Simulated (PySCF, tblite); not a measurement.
# C2H5AsGe+ (doublet): geometry, infrared bands and EPR parameters

Wanted: the infrared bands and EPR parameters of C2H5AsGe+ (doublet) (`C#[C][GeH2][AsH2+]`), by calculation.

The runs use tblite 0.8.0 and PySCF 2.14.0, with density-fitted response routines of our own; the level of theory stands in each step. All values are computed, except where a source is named. Atoms count from 0, in the outputs and in this text.

## Step 1: Starting geometry

9 atoms, charge 1, multiplicity 2; geometry from: force field or distance geometry start.

Bonds of the start (Å): C0–C1 1.23, C1–Ge2 1.89, Ge2–As3 2.37, C0–H4 1.05, Ge2–H5 1.56, Ge2–H6 1.55, As3–H7 1.54, As3–H8 1.59.

## Step 2: Relaxing the molecule with GFN2-xTB

What the job is given:

```
{"job": {"kind": "relax", "xc": "GFN2-xTB", "basis": "xTB"}, "charge": 1, "multiplicity": 2}
C      2.444000    -0.242800     0.082300
C      1.318100     0.237500    -0.040200
Ge    -0.407800     1.001200    -0.190400
As    -1.982100    -0.724900     0.198700
H      3.409600    -0.644000     0.190600
H     -0.521900     1.623700    -1.621100
H     -0.594200     2.069200     0.917900
H     -2.096100    -1.681500    -0.996600
H     -1.556100    -1.632500     1.433700
```

The run is started by

```
$ OMP_NUM_THREADS=1 python probes_run.py task.json out
```

One launch serves the whole session: the jobs run in the order shown.

The program printed:

```text
step      E/eV     max force
  0    -286.87828    2.327
  1    -286.87808    5.879
  2    -287.05552    0.807
  3    -287.10727    0.533
  4    -287.13805    0.680
  5    -287.16740    0.686
  6    -287.19974    0.518
  7    -287.21277    0.473
  8    -287.22235    0.284
  9    -287.22649    0.205
 10    -287.22836    0.144
 11    -287.22985    0.095
 12    -287.23094    0.116
 13    -287.23298    0.187
 14    -287.23589    0.226
 15    -287.23861    0.172
 16    -287.24007    0.098
 17    -287.24119    0.103
 18    -287.24248    0.136
 19    -287.24410    0.165
 20    -287.24563    0.142
 21    -287.24658    0.092
 22    -287.24705    0.076
 23    -287.24746    0.081
 24    -287.24823    0.119
 25    -287.24928    0.128
 26    -287.25029    0.094
 27    -287.25091    0.069
 28    -287.25136    0.091
 29    -287.25197    0.107
 30    -287.25308    0.128
 31    -287.25497    0.199
 32    -287.25733    0.206
 33    -287.25937    0.122
 34    -287.26033    0.075
 35    -287.26059    0.045
 36    -287.26083    0.045
 37    -287.26117    0.070
 38    -287.26169    0.098
 39    -287.26248    0.121
 40    -287.26352    0.116
 41    -287.26462    0.084
 42    -287.26533    0.055
 43    -287.26561    0.050
 44    -287.26583    0.041
 45    -287.26607    0.058
 46    -287.26637    0.060
 47    -287.26662    0.040
 48    -287.26677    0.034
 49    -287.26686    0.037
 50    -287.26697    0.034
 51    -287.26719    0.043
 52    -287.26752    0.056
 53    -287.26784    0.040
 54    -287.26798    0.030
 55    -287.26803    0.028
 56    -287.26808    0.025
 57    -287.26818    0.034
 58    -287.26833    0.039
 59    -287.26846    0.029
 60    -287.26851    0.012
 61    -287.26852    0.008
```

Along the way: (not every step is listed)

| step | energy from step 0 (eV) | largest force (eV/Å) |
| --- | --- | --- |
| 0 | 0.0000 | 2.3271 |
| 1 | 0.0002 | 5.8794 |
| 2 | -0.1772 | 0.8070 |
| 3 | -0.2290 | 0.5332 |
| 4 | -0.2598 | 0.6802 |
| 5 | -0.2891 | 0.6859 |
| 6 | -0.3215 | 0.5176 |
| 7 | -0.3345 | 0.4726 |
| 8 | -0.3441 | 0.2841 |
| 12 | -0.3527 | 0.1158 |
| 16 | -0.3618 | 0.0979 |
| 20 | -0.3673 | 0.1417 |
| 24 | -0.3699 | 0.1187 |
| 28 | -0.3731 | 0.0908 |
| 32 | -0.3791 | 0.2062 |
| 36 | -0.3825 | 0.0453 |
| 40 | -0.3852 | 0.1159 |
| 44 | -0.3875 | 0.0408 |
| 48 | -0.3885 | 0.0344 |
| 52 | -0.3892 | 0.0558 |
| 56 | -0.3898 | 0.0254 |
| 57 | -0.3899 | 0.0340 |
| 58 | -0.3900 | 0.0390 |
| 59 | -0.3902 | 0.0291 |
| 60 | -0.3902 | 0.0124 |
| 61 | -0.3902 | 0.0083 |

Distances of close pairs at the start and the end, largest changes first:

```csv
bond,before (Å),after (Å),change (Å)
Ge2–As3,2.368,2.532,+0.163
As3–H8,1.591,1.496,-0.095
Ge2–H5,1.564,1.507,-0.058
Ge2–H6,1.550,1.505,-0.045
As3–H7,1.535,1.496,-0.039
C0–C1,1.230,1.209,-0.021
C0–H4,1.051,1.058,+0.007
C1–Ge2,1.893,1.893,+0.000
```

The end geometry stands in the next job.

## Step 3: Vibrational analysis with GFN2-xTB

What the job is given:

```
{"job": {"kind": "ir", "xc": "GFN2-xTB", "basis": "xTB"}, "charge": 1, "multiplicity": 2}
C      2.213341    -0.403205     0.098645
C      1.168744     0.195706    -0.015144
Ge    -0.434513     1.187180    -0.191915
As    -2.001977    -0.757002     0.224635
H      3.149654    -0.887999     0.190506
H     -0.688385     1.648408    -1.603573
H     -0.633616     2.195371     0.908044
H     -1.544809    -1.655352    -0.881097
H     -1.214878    -1.517112     1.244719
```

The program printed:

```text
mode    cm-1     km/mol
  1      57.0      0.76
  2      77.7      7.28
  3     169.8      0.90
  4     201.6      6.46
  5     241.8     24.26
  6     316.0     18.69
  7     418.6      8.23
  8     443.0      0.53
  9     508.0     32.74
 10     509.3     46.17
 11     555.0    106.52
 12     691.6     62.87
 13     693.9     91.07
 14     740.8    138.37
 15     963.1     82.61
 16    1910.3     27.47
 17    1968.5    123.46
 18    1976.9    178.69
 19    1985.2    473.76
 20    2116.2    149.85
 21    3288.2     90.48
```

The strongest bands and the atoms that carry them (share of the mass-weighted mode):

```
cm⁻¹  km/mol                      atoms
 555   106.5           H6 40 %, H5 37 %
 694    91.1           H4 79 %, C0 17 %
 741   138.4           H5 49 %, H6 49 %
1968   123.5  H7 46 %, H8 33 %, H6 12 %
1977   178.7           H8 60 %, H7 38 %
1985   473.8  H6 44 %, H5 33 %, H7 15 %
2116   149.8           C1 55 %, C0 36 %
3288    90.5           H4 86 %, C0 13 %
```

## Step 4: g tensor and hyperfine couplings: B3LYP/def2-TZVP-core+pcH-1

Settings changed since step 3:

```diff
@@ -1,2 +1,2 @@
-{"job": {"kind": "ir", "xc": "GFN2-xTB", "basis": "xTB"}, "charge": 1, "multiplicity": 2}
+{"job": {"kind": "epr", "basis": "pcH-1"}, "charge": 1, "multiplicity": 2}
 C      2.213341    -0.403205     0.098645
```

Level: UKS B3LYP, def2-TZVP-core on As Ge, pcH-1 on C H, non-relativistic, mean-field spin-orbit, GIAO.

The program printed:

```text
UKS, coarse grid
  cycle   1  E = -4391.68761099  |g| = 1.93e+00
  cycle   2  E = -4391.37244832  |g| = 1.32e+00
  cycle   3  E = -4391.56620603  |g| = 7.64e-01
  cycle   4  E = -4391.79704248  |g| = 2.48e-01
  cycle   5  E = -4391.83005387  |g| = 1.26e-01
  cycle   6  E = -4391.83859309  |g| = 4.46e-02
  cycle   7  E = -4391.83983264  |g| = 1.25e-02
  cycle   8  E = -4391.83993869  |g| = 5.81e-03
  cycle   9  E = -4391.83996044  |g| = 2.04e-03
  cycle  10  E = -4391.83996360  |g| = 8.65e-04
UKS, final grid
  cycle   1  E = -4391.83994916  |g| = 8.30e-04
  cycle   2  E = -4391.83994875  |g| = 1.42e-03
  cycle   3  E = -4391.83994948  |g| = 3.24e-04
  cycle   4  E = -4391.83994954  |g| = 1.12e-04
  cycle   5  E = -4391.83994957  |g| = 5.81e-05
  cycle   6  E = -4391.83994958  |g| = 2.69e-05
E = -4391.83994958 Eh   <S^2> = 0.7572 (exact 0.7500)
g shifts (ppm)      1          2          3
  rmc          -194       -194       -194
  gc             -5          6          1
  oz_so        2871      33019      59085
  total        2672      32831      58891
hyperfine (MHz)  atom isotope    a_iso     a_fc   dipolar eigenvalues
    0   13C      17.43      17.55    -18.04    -17.86     35.90
    1   13C      35.37      34.98    -10.18     -9.00     19.18
    2  73Ge       2.07       1.96    -11.98      5.83      6.15
    3  75As     467.82     476.18   -215.83   -199.34    415.17
    4    1H     -16.25     -16.26     -8.67     -1.96     10.63
    5    1H      20.31      20.28     -2.33     -0.03      2.37
    6    1H       7.73       7.71     -2.26     -0.30      2.56
    7    1H       6.37       5.94     -9.55      0.79      8.77
    8    1H      16.99      16.57     -9.45      0.19      9.25
```

It took 3.6 min on 1 thread of Arm Neoverse V1, shared host; peak memory 1.3 GiB.

Principal g values 2.00499, 2.03515, 2.06121; g(iso) = 2.03378, against 2.00232 for a free electron.

Mean a(iso) over the nuclei that a row names, and the largest dipolar term of the row (other rows stand at the frozen geometry):

```
nuclei  isotope  a(iso) (MHz)  a(iso) (G, at g = 2.0023)  largest dipolar term (MHz)
   As3     75As         467.8                      166.9                       415.2
    C1      13C          35.4                       12.6                        19.2
    C0      13C          17.4                        6.2                        35.9
    H4       1H         -16.2                       -5.8                        10.6
H5, H6       1H          14.0                        5.0                         2.6
H7, H8       1H          11.7                        4.2                        -9.6
   Ge2     73Ge           2.1                        0.7                       -12.0
```

Mulliken spin populations:

| atom | value (e) |
| --- | --- |
| C0 | 0.21 |
| C1 | 0.03 |
| Ge2 | 0.08 |
| As3 | 0.67 |
| H4 | -0.01 |
| H5 | 0.01 |
| H6 | 0.00 |
| H7 | 0.00 |
| H8 | 0.00 |

In first order the couplings over 0.8 MHz of 75As, 1H give 72 distinct lines over 524.9 G, if the averaged nuclei exchange fast.

The fields below are evaluated on a grid from the run's orbitals.

ELF in a plane through or near 5 of the atoms.

Ten even steps from ' ' (0.00) to '@' (1.00):
```
                                                        
                                                        
                                                        
                                                        
                          ....::::..                    
                        ..::::----::..                  
              ..::======--..--++::::..                  
            ..--==****%%**..**====::::                  
          ..--==**##++++@@::--**::--==----::            
        ::++****++%%--**%%##--..==########**==..        
      ::@@@@@@####--%%++**++--==**--::--##%%%%==        
      ==@@@@@@@@==**%%**++..  ::----**==++%%%%++        
      ..@@@@@@@@**++++==::    ::::::##--==%%%%++        
        ==%%%%++------..      ::==--..::**%%##--        
                              ..::------====::          
                                ............            
                                                        
                                                        
                                                        
                                                        
```
The map spans 11.6 Å across and 9.1 Å up, centred on the molecule. Atoms in the plane (x, y in Å): C0 (-2.2, -0.2), C1 (-1.1, 0.3), Ge2 (0.5, 1.2), As3 (1.9, -0.9), H4 (-3.2, -0.7).

log10 of the density (e/Å³) in the same plane.

Values, 10 rows by 14 columns:
```
-4.0 -4.0 -4.0 -4.0 -4.0 -4.0 -4.0 -4.0 -4.0 -4.0 -4.0 -4.0 -4.0 -4.0
-4.0 -4.0 -4.0 -4.0 -4.0 -3.7 -3.0 -2.6 -2.5 -3.0 -3.8 -4.0 -4.0 -4.0
-4.0 -4.0 -4.0 -4.0 -3.1 -2.6 -1.9 -1.3 -1.2 -2.0 -3.0 -4.0 -4.0 -4.0
-4.0 -4.0 -3.4 -2.4 -1.7 -1.2 -0.7  0.5  0.3 -1.2 -2.4 -3.3 -4.0 -4.0
-4.0 -3.9 -2.4 -1.3 -0.5  0.1  0.1  0.6  0.4 -0.8 -1.5 -2.4 -3.5 -3.8
-4.0 -3.3 -1.4  0.0  1.6  0.2 -0.3 -0.8 -0.4  0.3 -0.4 -1.6 -2.8 -3.0
-4.0 -3.5 -1.7 -0.5 -0.5 -0.9 -1.4 -1.4 -0.4  1.6 -0.2 -1.4 -2.7 -2.8
-4.0 -4.0 -3.3 -2.5 -2.3 -2.4 -2.5 -1.9 -1.0 -0.8 -1.3 -2.1 -3.2 -3.1
-4.0 -4.0 -4.0 -4.0 -3.9 -3.9 -3.4 -2.7 -2.2 -2.1 -2.5 -3.1 -3.9 -3.9
-4.0 -4.0 -4.0 -4.0 -4.0 -4.0 -4.0 -4.0 -3.7 -3.6 -4.0 -4.0 -4.0 -4.0
```
The map spans 11.6 Å across and 9.1 Å up, centred on the molecule. Atoms in the plane (x, y in Å): C0 (-2.2, -0.2), C1 (-1.1, 0.3), Ge2 (0.5, 1.2), As3 (1.9, -0.9), H4 (-3.2, -0.7).

On the surface of density 0.002 e/bohr³ the electrostatic potential runs from 3.54 V near C0 to 6.03 V near Ge2.

The spin density lies nearest to As3 52 %; C0 16 %; C1 9 %; Ge2 8 %.

## Step 5: Summary of results

```
                                 quantity                   value
strongest single infrared mode (GFN2-xTB)   1985 cm⁻¹, 474 km/mol
             zero-point energy (GFN2-xTB)           28.4 kcal/mol
                           g(iso) (B3LYP)                 2.03378
                                     ⟨S²⟩      0.757 (exact 0.75)
       largest a(iso) (averaged by class)  75As on As3, 467.8 MHz
```

**Reading.** The optimisation took 61 steps and gained 0.390 eV; among the close pairs (by a distance rule), Ge2–As3 changed most, from 2.368 to 2.532 Å. No mode is imaginary among the 21: a minimum at this level. The strongest single mode, at 1985 cm⁻¹, moves mainly H6 and H5. GFN2-xTB is a fitted tight-binding method: band positions and strengths are rough. Its intensities can rank the bands wrongly. The largest share of the spin, 0.67 e, sits on As3. The isotropic g lies 31.5 ppt above the free-electron value. The hyperfine terms hold no scalar relativity, which the heavier nuclei need.
